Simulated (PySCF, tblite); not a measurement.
# C7H7F: changes of charge

What do calculations give for the changes of charge of C7H7F (`Cc1cccc(F)c1`)?

Computed with tblite 0.8.0 and PySCF 2.14.0 and routines of our own; the level stands in each step. Atoms count from 0.

## Step 1: The starting structure

15 atoms, charge 0, multiplicity 1; geometry from: start built from the parent or by distance geometry.

## Step 2: Geometry optimisation with GFN2-xTB

The job: settings as JSON, then the geometry in Å.

```
{"job": {"kind": "relax", "xc": "GFN2-xTB", "basis": "xTB"}, "charge": 0, "multiplicity": 1}
C      2.239400    -0.144600    -0.090400
C      0.712300    -0.034000    -0.052000
C     -0.035400    -1.190500     0.024000
C     -1.435000    -1.145200     0.053000
C     -2.039900     0.088800     0.086400
C     -1.290800     1.243400     0.017000
F     -1.978900     2.425600     0.021100
C      0.100800     1.196500    -0.021000
H      2.568500    -0.802000    -0.894800
H      2.636900    -0.508100     0.875000
H      2.601800     0.872900    -0.254600
H      0.414600    -2.161400     0.019400
H     -2.033000    -2.078800     0.129000
H     -3.127000     0.117400     0.108000
H      0.656800     2.136000    -0.063900
```

Command:

```bash
OMP_NUM_THREADS=1 python redox_run.py task.json out
```

The driver reads the jobs from task.json and runs them one after another.

Output:

```text
step      E/eV     max force
  0    -633.37402    1.596
  1    -633.44556    0.730
  2    -633.47396    0.440
  3    -633.49950    0.304
  4    -633.50651    0.191
  5    -633.51125    0.125
  6    -633.51407    0.142
  7    -633.51582    0.099
  8    -633.51631    0.041
  9    -633.51649    0.028
 10    -633.51663    0.030
 11    -633.51675    0.022
 12    -633.51682    0.017
 13    -633.51685    0.016
 14    -633.51688    0.015
 15    -633.51692    0.016
 16    -633.51695    0.014
 17    -633.51698    0.015
 18    -633.51701    0.012
 19    -633.51703    0.014
 20    -633.51705    0.014
 21    -633.51706    0.010
 22    -633.51707    0.010
 23    -633.51708    0.008
```

The steps of the relaxation:

```csv
step,energy from step 0 (eV),largest force (eV/Å)
0,0.0000,1.5964
1,-0.0715,0.7295
2,-0.0999,0.4399
3,-0.1255,0.3040
4,-0.1325,0.1906
5,-0.1372,0.1250
6,-0.1400,0.1417
7,-0.1418,0.0991
8,-0.1423,0.0408
9,-0.1425,0.0284
10,-0.1426,0.0305
11,-0.1427,0.0224
12,-0.1428,0.0166
13,-0.1428,0.0158
14,-0.1429,0.0146
15,-0.1429,0.0158
16,-0.1429,0.0140
17,-0.1430,0.0153
18,-0.1430,0.0116
19,-0.1430,0.0142
20,-0.1430,0.0142
21,-0.1430,0.0100
22,-0.1431,0.0105
23,-0.1431,0.0079
```

Close pairs (by a distance rule), those that changed most:

```csv
bond,before (Å),after (Å),change (Å)
C0–C1,1.532,1.498,-0.034
C3–H12,1.111,1.080,-0.032
C2–C3,1.401,1.383,-0.018
C5–F6,1.368,1.352,-0.016
C0–H9,1.106,1.090,-0.016
C7–H14,1.093,1.079,-0.014
C1–C7,1.374,1.388,+0.013
C1–C2,1.379,1.391,+0.012
```

The end geometry stands in the next job.

## Step 3: Harmonic vibrations with GFN2-xTB

The job: settings as JSON, then the geometry in Å.

```
{"job": {"kind": "ir", "xc": "GFN2-xTB", "basis": "xTB"}, "charge": 0, "multiplicity": 1}
C      2.218156    -0.118668    -0.085062
C      0.723465    -0.039683    -0.033813
C     -0.040359    -1.201468     0.019114
C     -1.420829    -1.144154     0.072837
C     -2.073242     0.077407     0.075161
C     -1.305930     1.224864     0.023331
F     -1.922599     2.427788     0.023782
C      0.074868     1.186953    -0.031069
H      2.537228    -0.792708    -0.878055
H      2.605489    -0.507193     0.856367
H      2.655073     0.860625    -0.259792
H      0.456501    -2.160559     0.017016
H     -1.997151    -2.056267     0.112181
H     -3.148418     0.147065     0.115031
H      0.628921     2.111976    -0.070853
```

Output:

```text
mode    cm-1     km/mol
  1     -28.9      0.32
  2     197.2      0.09
  3     222.6      2.39
  4     283.4      1.98
  5     411.7      0.29
  6     420.7      4.28
  7     483.3      3.96
  8     511.9      1.94
  9     530.2      3.71
 10     645.9      0.01
 11     728.2      9.05
 12     789.9     41.76
 13     876.3      1.11
 14     891.9      1.49
 15     927.4      0.00
 16     958.1     38.20
 17     993.4      3.88
 18    1016.0     22.90
 19    1031.5     10.37
 20    1115.2      1.31
 21    1150.4     55.43
 22    1184.0      3.13
 23    1257.7     16.10
 24    1275.5     37.98
 25    1327.5      1.22
 26    1403.4      7.07
 27    1439.8     18.91
 28    1476.4     13.49
 29    1479.0     27.35
 30    1485.1     15.77
 31    1592.2     36.44
 32    1609.0     46.63
 33    3008.7     21.79
 34    3026.8     18.92
 35    3052.2     20.18
 36    3082.2     11.55
 37    3093.2     40.98
 38    3103.2     16.53
 39    3113.4     17.08
ZPE 306.385  H(298)-E 327.906  G(298)-E 223.650 kJ/mol  S 349.68 J/(mol K)
```

Which atoms move in the most intense modes:

```csv
cm⁻¹,km/mol,atoms
790,41.8,"H13 23 %, H11 22 %, H12 19 %, H14 11 %"
958,38.2,"C2 16 %, C7 15 %, C0 13 %, F6 11 %"
1150,55.4,"H14 49 %, C5 14 %, H11 13 %"
1276,38.0,"C1 32 %, C5 19 %, H11 13 %, C3 10 %"
1479,27.4,"H10 20 %, C3 13 %, C1 11 %, H9 10 %"
1592,36.4,"C4 29 %, C1 24 %, C5 14 %"
1609,46.6,"C7 22 %, C2 22 %, C3 19 %, C5 19 %"
3093,41.0,"H12 53 %, H11 34 %"
```

## Step 4: Optimising the geometry at PBE0-D3(BJ)/def2-SVP

The job, as its differences from that of step 3:

```diff
@@ -1,2 +1,2 @@
-{"job": {"kind": "ir", "xc": "GFN2-xTB", "basis": "xTB"}, "charge": 0, "multiplicity": 1}
+{"job": {"xc": "PBE0", "basis": "def2-SVP", "d3": "d3bj", "grid": 1, "kind": "geom"}, "charge": 0, "multiplicity": 1}
 C      2.218156    -0.118668    -0.085062
```

Output:

```text
step   0  E = -370.12570737  max force = 0.017228
step   1  E = -370.12721999  max force = 0.002621
step   2  E = -370.12723720  max force = 0.000485
step   3  E = -370.12723701  max force = 0.000447
optimisation converged
```

Wall time 28 s (1 thread of Arm Neoverse V2, shared host); peak memory 0.58 GiB.

Along the way:

```csv
step,energy from step 0 (eV),largest force component (eV/Å)
0,0.0000,0.8859
1,-0.0412,0.1348
2,-0.0416,0.0249
3,-0.0416,0.0230
```

Distances of close pairs at the start and the end, largest changes first:

```csv
bond,before (Å),after (Å),change (Å)
C5–F6,1.352,1.334,-0.018
C7–H14,1.079,1.092,+0.013
C4–H13,1.078,1.091,+0.013
C3–H12,1.080,1.092,+0.013
C2–H11,1.080,1.093,+0.013
C0–H9,1.090,1.102,+0.012
C0–H8,1.089,1.101,+0.012
C0–H10,1.086,1.099,+0.012
```

The final coordinates are the input of the step that follows.

```csv
at the end point,value
point group (found at 0.08 Å tolerance),C1
"rotational constants (GHz, main isotopes)","3.668, 1.762, 1.199"
dipole moment (D),1.69
```

## Step 5: Harmonic vibrations (C7H7F): PBE0-D3(BJ)/def2-SVP

The job: settings as JSON, then the geometry in Å.

```
{"job": {"xc": "PBE0", "basis": "def2-SVP", "d3": "d3bj", "grid": 2, "kind": "hessian"}, "charge": 0, "multiplicity": 1}
C      2.225529    -0.145647    -0.085396
C      0.727525    -0.052509    -0.037596
C     -0.058657    -1.212029     0.019626
C     -1.447208    -1.129063     0.077924
C     -2.087414     0.110066     0.079628
C     -1.301225     1.252417     0.021371
F     -1.889369     2.449927     0.019736
C      0.086444     1.189436    -0.036994
H      2.556931    -0.829844    -0.881406
H      2.626222    -0.535651     0.864138
H      2.686365     0.835201    -0.265340
H      0.427037    -2.191091     0.017337
H     -2.044983    -2.042447     0.121015
H     -3.173671     0.202448     0.122876
H      0.654014     2.121200    -0.082420
```

Output:

```text
coarse grid: 13032 points
cycle   1  E = -370.0193470250  dE =  1.179e+00  |g| = 5.064e-01  |ddm| = 4.571e+00
cycle   2  E = -369.9970545923  dE =  2.229e-02  |g| = 6.229e-01  |ddm| = 1.143e+00
cycle   3  E = -370.0721475790  dE = -7.509e-02  |g| = 9.209e-02  |ddm| = 6.166e-01
cycle   4  E = -370.0741754606  dE = -2.028e-03  |g| = 3.476e-02  |ddm| = 1.411e-01
cycle   5  E = -370.0744820183  dE = -3.066e-04  |g| = 1.147e-02  |ddm| = 4.756e-02
cycle   6  E = -370.0745141874  dE = -3.217e-05  |g| = 2.188e-03  |ddm| = 1.593e-02
cycle   7  E = -370.0745152654  dE = -1.078e-06  |g| = 7.569e-04  |ddm| = 3.373e-03
final grid: 127664 points
cycle   8  E = -370.1272849860  dE = -2.928e-05  |g| = 7.644e-03  |ddm| = 3.887e-02
cycle   9  E = -370.1272782218  dE =  6.764e-06  |g| = 9.703e-03  |ddm| = 1.947e-02
cycle  10  E = -370.1272999091  dE = -2.169e-05  |g| = 1.362e-03  |ddm| = 1.186e-02
cycle  11  E = -370.1273003077  dE = -3.986e-07  |g| = 2.338e-04  |ddm| = 1.699e-03
cycle  12  E = -370.1273003187  dE = -1.095e-08  |g| = 1.275e-04  |ddm| = 3.705e-04
cycle  13  E = -370.1273003228  dE = -4.135e-09  |g| = 1.461e-05  |ddm| = 1.583e-04
cycle  14  E = -370.1273003228  dE = -5.014e-11  |g| = 4.292e-06  |ddm| = 2.323e-05
converged SCF energy = -370.1273003228

mode    cm-1
  1     -42.4
  2     211.2
  3     243.8
  4     297.7
  5     454.7
  6     459.8
  7     520.0
  8     537.7
  9     580.5
 10     705.5
 11     748.9
 12     799.1
 13     879.6
 14     915.2
 15     962.2
 16    1001.9
 17    1012.2
 18    1021.8
 19    1046.6
 20    1099.4
 21    1164.3
 22    1183.3
 23    1293.2
 24    1324.5
 25    1393.2
 26    1400.3
 27    1448.8
 28    1455.3
 29    1509.4
 30    1542.5
 31    1682.0
 32    1703.0
 33    3058.3
 34    3141.7
 35    3170.6
 36    3204.6
 37    3221.5
 38    3225.5
 39    3241.5
ZPE 316.434  H(298)-E 337.121  G(298)-E 234.614 kJ/mol  S 343.81 J/(mol K)
```

It took 7.4 min on 1 thread of Arm Neoverse V2, shared host; peak memory 2.1 GiB.

Zero-point energy 316.43 kJ/mol (xTB gave 306.38). The log holds an imaginary mode, so this geometry is no minimum and the value is not that of one.

## Step 6: Optimising the geometry at PBE0-D3(BJ)/def2-SVP

The job: settings as JSON, then the geometry in Å.

```
{"job": {"xc": "PBE0", "basis": "def2-SVP", "d3": "d3bj", "grid": 1, "kind": "geom"}, "charge": 0, "multiplicity": 1}
C      2.225618    -0.144762    -0.080660
C      0.727256    -0.053271    -0.042285
C     -0.059176    -1.212444     0.012355
C     -1.447825    -1.129137     0.073924
C     -2.087416     0.110030     0.080467
C     -1.300768     1.252421     0.023580
F     -1.888843     2.449975     0.024608
C      0.086504     1.189161    -0.037618
H      2.560989    -0.938392    -0.780107
H      2.628965    -0.398325     0.924421
H      2.680750     0.814188    -0.395353
H      0.426059    -2.191684     0.004517
H     -2.045820    -2.042505     0.114190
H     -3.173602     0.202790     0.124722
H      0.654196     2.120871    -0.083245
```

Output:

```text
step   0  E = -370.12710711  max force = 0.005771
step   1  E = -370.12442805  max force = 0.024090
step   2  E = -370.12661357  max force = 0.011428
step   3  E = -370.12724280  max force = 0.002044
step   4  E = -370.12726502  max force = 0.002069
step   5  E = -370.12724773  max force = 0.002972
step   6  E = -370.12731832  max force = 0.001328
step   7  E = -370.12732261  max force = 0.000842
step   8  E = -370.12732547  max force = 0.000174
optimisation converged
```

Run time: 65 s. Hardware: 1 thread of Arm Neoverse V2, shared host; peak memory 0.59 GiB.

Relaxation path: (the energy doesn't fall at every step)

```csv
step,energy from step 0 (eV),largest force component (eV/Å)
0,0.0000,0.2968
1,0.0729,1.2388
2,0.0134,0.5877
3,-0.0037,0.1051
4,-0.0043,0.1064
5,-0.0038,0.1528
6,-0.0057,0.0683
7,-0.0059,0.0433
8,-0.0059,0.0089
```

Distances of close pairs at the start and the end, largest changes first:

```csv
bond,before (Å),after (Å),change (Å)
C0–H9,1.112,1.102,-0.010
C0–H8,1.110,1.101,-0.009
C0–H10,1.107,1.099,-0.008
C5–F6,1.334,1.333,-0.001
C3–C4,1.395,1.394,-0.000
C0–C1,1.502,1.501,-0.000
C4–C5,1.388,1.388,-0.000
C1–C7,1.398,1.398,-0.000
```

The final coordinates are the input of the step that follows.

```csv
at the end point,value
point group (found at 0.08 Å tolerance),C1
"rotational constants (GHz, main isotopes)","3.668, 1.763, 1.200"
dipole moment (D),1.67
```

## Step 7: Harmonic vibrations (C7H7F): PBE0-D3(BJ)/def2-SVP

The job: settings as JSON, then the geometry in Å.

```
{"job": {"xc": "PBE0", "basis": "def2-SVP", "d3": "d3bj", "grid": 2, "kind": "hessian"}, "charge": 0, "multiplicity": 1}
C      2.196897    -0.388437    -0.040685
C      0.717678    -0.132758    -0.027598
C     -0.193130    -1.198125    -0.012544
C     -1.565084    -0.963065     0.022628
C     -2.063878     0.338555     0.041453
C     -1.154841     1.387138     0.023773
F     -1.607835     2.640866     0.037676
C      0.217953     1.172395    -0.010622
H      2.461617    -1.169915    -0.769060
H      2.543185    -0.735001     0.946634
H      2.762698     0.519175    -0.292030
H      0.180922    -2.225075    -0.029718
H     -2.261186    -1.805195     0.033205
H     -3.133789     0.551862     0.066394
H      0.885921     2.036342    -0.025688
```

Output:

```text
coarse grid: 13032 points
cycle   1  E = -370.0201053672  dE =  1.183e+00  |g| = 5.063e-01  |ddm| = 4.567e+00
cycle   2  E = -369.9980333748  dE =  2.207e-02  |g| = 6.219e-01  |ddm| = 1.142e+00
cycle   3  E = -370.0728818788  dE = -7.485e-02  |g| = 9.193e-02  |ddm| = 6.151e-01
cycle   4  E = -370.0749021057  dE = -2.020e-03  |g| = 3.472e-02  |ddm| = 1.409e-01
cycle   5  E = -370.0752082176  dE = -3.061e-04  |g| = 1.144e-02  |ddm| = 4.750e-02
cycle   6  E = -370.0752401910  dE = -3.197e-05  |g| = 2.186e-03  |ddm| = 1.592e-02
cycle   7  E = -370.0752412662  dE = -1.075e-06  |g| = 7.563e-04  |ddm| = 3.371e-03
final grid: 127664 points
cycle   8  E = -370.1272854250  dE = -2.505e-05  |g| = 7.356e-03  |ddm| = 3.736e-02
cycle   9  E = -370.1272792920  dE =  6.133e-06  |g| = 9.287e-03  |ddm| = 1.932e-02
cycle  10  E = -370.1272994034  dE = -2.011e-05  |g| = 1.331e-03  |ddm| = 1.143e-02
cycle  11  E = -370.1272997840  dE = -3.806e-07  |g| = 2.193e-04  |ddm| = 1.639e-03
cycle  12  E = -370.1272997937  dE = -9.720e-09  |g| = 1.219e-04  |ddm| = 3.589e-04
cycle  13  E = -370.1272997974  dE = -3.749e-09  |g| = 1.355e-05  |ddm| = 1.489e-04
cycle  14  E = -370.1272997975  dE = -4.638e-11  |g| = 4.193e-06  |ddm| = 2.035e-05
converged SCF energy = -370.1272997975

mode    cm-1
  1     -32.1
  2     209.9
  3     243.2
  4     298.0
  5     454.8
  6     459.6
  7     520.4
  8     538.0
  9     580.5
 10     705.7
 11     749.6
 12     799.8
 13     880.5
 14     915.8
 15     962.6
 16    1002.5
 17    1013.8
 18    1022.0
 19    1046.7
 20    1100.3
 21    1165.3
 22    1184.1
 23    1293.9
 24    1326.7
 25    1393.8
 26    1401.1
 27    1448.3
 28    1457.0
 29    1509.9
 30    1543.6
 31    1683.3
 32    1704.0
 33    3057.4
 34    3141.0
 35    3170.1
 36    3202.9
 37    3219.7
 38    3223.6
 39    3239.5
ZPE 316.418  H(298)-E 337.164  G(298)-E 234.338 kJ/mol  S 344.88 J/(mol K)
```

Run time: 7.4 min. Hardware: 1 thread of Arm Neoverse V2, shared host; peak memory 2.1 GiB.

Zero-point energy 316.42 kJ/mol (xTB gave 306.38). The log holds an imaginary mode, so this geometry is no minimum and the value is not that of one.

## Step 8: Single point (C7H7F): wB97X-D3(BJ)/ma-def2-TZVP

Geometry: PBE0-D3(BJ)/def2-SVP.

The job, as its differences from that of step 7:

```diff
@@ -1,2 +1,2 @@
-{"job": {"xc": "PBE0", "basis": "def2-SVP", "d3": "d3bj", "grid": 2, "kind": "hessian"}, "charge": 0, "multiplicity": 1}
+{"job": {"kind": "sp", "xc": "wB97X", "basis": "ma-def2-TZVP", "d3": "d3bj", "grid": 2}, "charge": 0, "multiplicity": 1}
 C      2.196897    -0.388437    -0.040685
```

Output:

```text
coarse grid: 13032 points
cycle   1  E = -371.0483300434  dE =  1.683e+00  |g| = 5.150e-01  |ddm| = 3.764e+00
cycle   2  E = -371.0667029244  dE = -1.837e-02  |g| = 5.014e-01  |ddm| = 8.807e-01
cycle   3  E = -371.1030053186  dE = -3.630e-02  |g| = 5.796e-02  |ddm| = 3.082e-01
cycle   4  E = -371.1036541592  dE = -6.488e-04  |g| = 2.397e-02  |ddm| = 1.213e-01
cycle   5  E = -371.1037790009  dE = -1.248e-04  |g| = 5.714e-03  |ddm| = 3.639e-02
cycle   6  E = -371.1037863196  dE = -7.319e-06  |g| = 1.081e-03  |ddm| = 9.130e-03
final grid: 127664 points
cycle   7  E = -371.0837261005  dE = -6.381e-05  |g| = 4.948e-03  |ddm| = 1.110e-01
cycle   8  E = -371.0837268842  dE = -7.837e-07  |g| = 4.610e-03  |ddm| = 1.027e-02
cycle   9  E = -371.0837296389  dE = -2.755e-06  |g| = 5.138e-04  |ddm| = 2.606e-03
cycle  10  E = -371.0837296816  dE = -4.273e-08  |g| = 1.856e-04  |ddm| = 1.112e-03
cycle  11  E = -371.0837296907  dE = -9.106e-09  |g| = 2.697e-05  |ddm| = 2.755e-04
converged SCF energy = -371.0837296907
```

Run time: 21 s. Hardware: 1 thread of Arm Neoverse V2, shared host; peak memory 1.4 GiB.

## Step 9: Single point (C₇H₇F+ (doublet)): wB97X-D3(BJ)/ma-def2-TZVP

Geometry: PBE0-D3(BJ)/def2-SVP, that of another charge or spin state.

The job, as its differences from that of step 8:

```diff
@@ -1,2 +1,2 @@
-{"job": {"kind": "sp", "xc": "wB97X", "basis": "ma-def2-TZVP", "d3": "d3bj", "grid": 2}, "charge": 0, "multiplicity": 1}
+{"job": {"kind": "sp", "xc": "wB97X", "basis": "ma-def2-TZVP", "d3": "d3bj", "grid": 2}, "charge": 1, "multiplicity": 2}
 C      2.196897    -0.388437    -0.040685
```

Output:

```text
final grid: 127664 points
cycle   1  E = -370.7535822735  dE = -4.713e-10  |g| = 9.392e-06  |ddm| = 2.252e-05
converged SCF energy = -370.7535822735
```

Run time: 2.3 min. Hardware: 1 thread of Arm Neoverse V2, shared host; peak memory 1.7 GiB.

## Step 10: Relaxing the molecule with GFN2-xTB

This step treats C₇H₇F+ (doublet), labelled `C[C]1C=C(F)C=C[CH+]1` (the label fixes atoms and charge, not where charge and spin sit).

The job: settings as JSON, then the geometry in Å.

```
{"job": {"kind": "relax", "xc": "GFN2-xTB", "basis": "xTB"}, "charge": 1, "multiplicity": 2}
C      2.213100    -0.394600    -0.046000
C      0.706900    -0.124100    -0.050600
C     -0.175700    -1.205700    -0.009400
C     -1.567600    -0.948400     0.002000
C     -2.067100     0.334700     0.052800
C     -1.165800     1.385400     0.015000
F     -1.607400     2.646700     0.026700
C      0.229400     1.181400    -0.005600
H      2.470600    -1.176800    -0.770300
H      2.533800    -0.737700     0.951900
H      2.755800     0.515200    -0.298900
H      0.172500    -2.231800    -0.029800
H     -2.272400    -1.802900     0.049800
H     -3.126400     0.549900     0.057500
H      0.878400     2.053300    -0.025200
```

Output:

```text
step      E/eV     max force
  0    -619.50311    2.589
  1    -619.66312    0.691
  2    -619.68006    0.353
  3    -619.69327    0.254
  4    -619.69873    0.198
  5    -619.70177    0.133
  6    -619.70392    0.108
  7    -619.70552    0.102
  8    -619.70649    0.072
  9    -619.70716    0.061
 10    -619.70779    0.055
 11    -619.70838    0.070
 12    -619.70880    0.046
 13    -619.70903    0.036
 14    -619.70916    0.031
 15    -619.70930    0.038
 16    -619.70947    0.042
 17    -619.70968    0.037
 18    -619.70988    0.038
 19    -619.71004    0.035
 20    -619.71014    0.022
 21    -619.71020    0.018
 22    -619.71023    0.016
 23    -619.71027    0.014
 24    -619.71030    0.013
 25    -619.71032    0.011
 26    -619.71034    0.009
```

Relaxation path:

```csv
step,energy from step 0 (eV),largest force (eV/Å)
0,0.0000,2.5892
1,-0.1600,0.6913
2,-0.1770,0.3530
3,-0.1902,0.2541
4,-0.1956,0.1977
5,-0.1987,0.1332
6,-0.2008,0.1080
7,-0.2024,0.1017
8,-0.2034,0.0717
9,-0.2041,0.0608
10,-0.2047,0.0548
11,-0.2053,0.0700
12,-0.2057,0.0464
13,-0.2059,0.0364
14,-0.2061,0.0305
15,-0.2062,0.0382
16,-0.2064,0.0421
17,-0.2066,0.0370
18,-0.2068,0.0375
19,-0.2069,0.0347
20,-0.2070,0.0220
21,-0.2071,0.0181
22,-0.2071,0.0162
23,-0.2072,0.0144
24,-0.2072,0.0134
25,-0.2072,0.0106
26,-0.2072,0.0093
```

Distances of close pairs at the start and the end, largest changes first:

```csv
bond,before (Å),after (Å),change (Å)
C0–C1,1.530,1.462,-0.068
C1–C2,1.397,1.438,+0.041
C4–C5,1.385,1.423,+0.038
C2–C3,1.416,1.380,-0.035
C5–C7,1.410,1.379,-0.031
C3–H12,1.109,1.079,-0.029
C5–F6,1.336,1.315,-0.022
C3–C4,1.378,1.388,+0.010
```

The next job starts from the end point, and lists it.

## Step 11: Harmonic vibrations with GFN2-xTB

The job: settings as JSON, then the geometry in Å.

```
{"job": {"kind": "ir", "xc": "GFN2-xTB", "basis": "xTB"}, "charge": 1, "multiplicity": 2}
C      2.167855    -0.375860    -0.060647
C      0.733384    -0.093678    -0.029672
C     -0.194299    -1.191931    -0.006409
C     -1.557463    -0.978137     0.017225
C     -2.049159     0.319441     0.034177
C     -1.130061     1.405684     0.015009
F     -1.622730     2.624305     0.028613
C      0.234626     1.210702    -0.015785
H      2.398795    -1.191202    -0.753250
H      2.487066    -0.770083     0.915564
H      2.766587     0.504440    -0.280176
H      0.196749    -2.199563    -0.009988
H     -2.241209    -1.813182     0.028630
H     -3.109072     0.530401     0.067177
H      0.897232     2.063404    -0.030473
```

Output:

```text
mode    cm-1     km/mol
  1      77.1     12.33
  2     132.1      1.11
  3     186.5      4.34
  4     290.9      1.23
  5     331.2      1.46
  6     424.8     11.81
  7     451.3     14.42
  8     459.3      4.78
  9     502.9      6.19
 10     521.6     25.83
 11     720.9      4.16
 12     755.6     25.33
 13     824.8     14.38
 14     863.0      5.40
 15     919.3     23.94
 16     925.2     12.30
 17     929.9      1.80
 18     971.8      5.50
 19     991.2     12.11
 20    1095.5     21.89
 21    1130.4    161.95
 22    1172.2     13.63
 23    1227.2      2.45
 24    1274.4    252.59
 25    1299.9    180.40
 26    1307.4    155.43
 27    1330.5     27.09
 28    1384.7      1.26
 29    1406.8     82.58
 30    1447.9     76.10
 31    1465.8    185.08
 32    1510.2     83.34
 33    2879.5     73.15
 34    2964.1    109.12
 35    3059.5     16.26
 36    3086.3      5.04
 37    3087.9     20.47
 38    3102.0      8.51
 39    3107.8     13.84
ZPE 296.792  H(298)-E 319.311  G(298)-E 211.765 kJ/mol  S 360.71 J/(mol K)
```

Hardware: 1 thread of Arm Neoverse V2, shared host.

The strongest bands and the atoms that carry them (share of the mass-weighted mode):

```csv
cm⁻¹,km/mol,atoms
1130,161.9,"H11 37 %, H14 21 %, H12 11 %"
1274,252.6,"C1 21 %, C5 19 %, H8 14 %, H9 13 %"
1300,180.4,"H10 49 %, H9 22 %, H8 11 %"
1307,155.4,"H9 27 %, H8 26 %"
1407,82.6,"C3 34 %, H10 13 %, H8 11 %"
1466,185.1,"C5 27 %, C4 19 %, C2 15 %, C7 13 %"
1510,83.3,"C5 32 %, C7 22 %, C2 19 %"
2964,109.1,H8 87 %
```

(Continued in part 2 of 2.)
